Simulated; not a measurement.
# Ca2Sn: the cost of one run

Method: DFT PBEsol, scalar-relativistic, plane waves, PAW.

### Step 1. The structure to begin with

It takes space group Fm-3m (No. 225, cubic). Conventional cell: a = 7.561 Å, b = 7.561 Å, c = 7.561 Å, α = 90.00°, β = 90.00°, γ = 90.00°. Ca (site symmetry -43m) has 4 Sn at 3.27 Å as nearest neighbours. Sn (site symmetry m-3m) has 8 Ca at 3.27 Å as nearest neighbours.

Structure file:

```
CELL_PARAMETERS angstrom
0.00000 3.78053 3.78053
3.78053 0.00000 3.78053
3.78053 3.78053 0.00000
ATOMIC_POSITIONS crystal
Ca 0.75000 0.75000 0.75000
Ca 0.25000 0.25000 0.25000
Sn 0.00000 0.00000 0.00000
```

It goes back to an entry of the Materials Project, which need not be the stable form.

The cell is taken as given, not relaxed at this level.

### Step 2. The undisturbed cell

Contents of input.yaml:

```yaml
crystal:
  lattice:
    - [0.0, 3.78053086, 3.78053086]
    - [3.78053086, 0.0, 3.78053086]
    - [3.78053086, 3.78053086, 0.0]
  atoms:
    - { symbol: Ca, position: [0.75, 0.75, 0.75] }
    - { symbol: Ca, position: [0.25, 0.25, 0.25] }
    - { symbol: Sn, position: [0.0, 0.0, 0.0] }
basis:
  ecutwfc: 420
kpoints:
  mp_grid: { grid: [8, 8, 8] }
hamiltonian:
  xc: pbesol
scf:
  occupations: { method: gaussian, width: 0.05 }
output:
  forces: true
  stress: true
  eigenvalues: true
```

The run is started by

```bash
dft run input.yaml --threads 1 --pin off --max-ram 1228MiB --backend cpu --events-out ev --progress --plain --runs-dir out
```

Q: Estimate wall time and peak memory on 1 thread of an Arm CPU, shared host.

About 3.5 s, with a peak of 0.36 GiB.
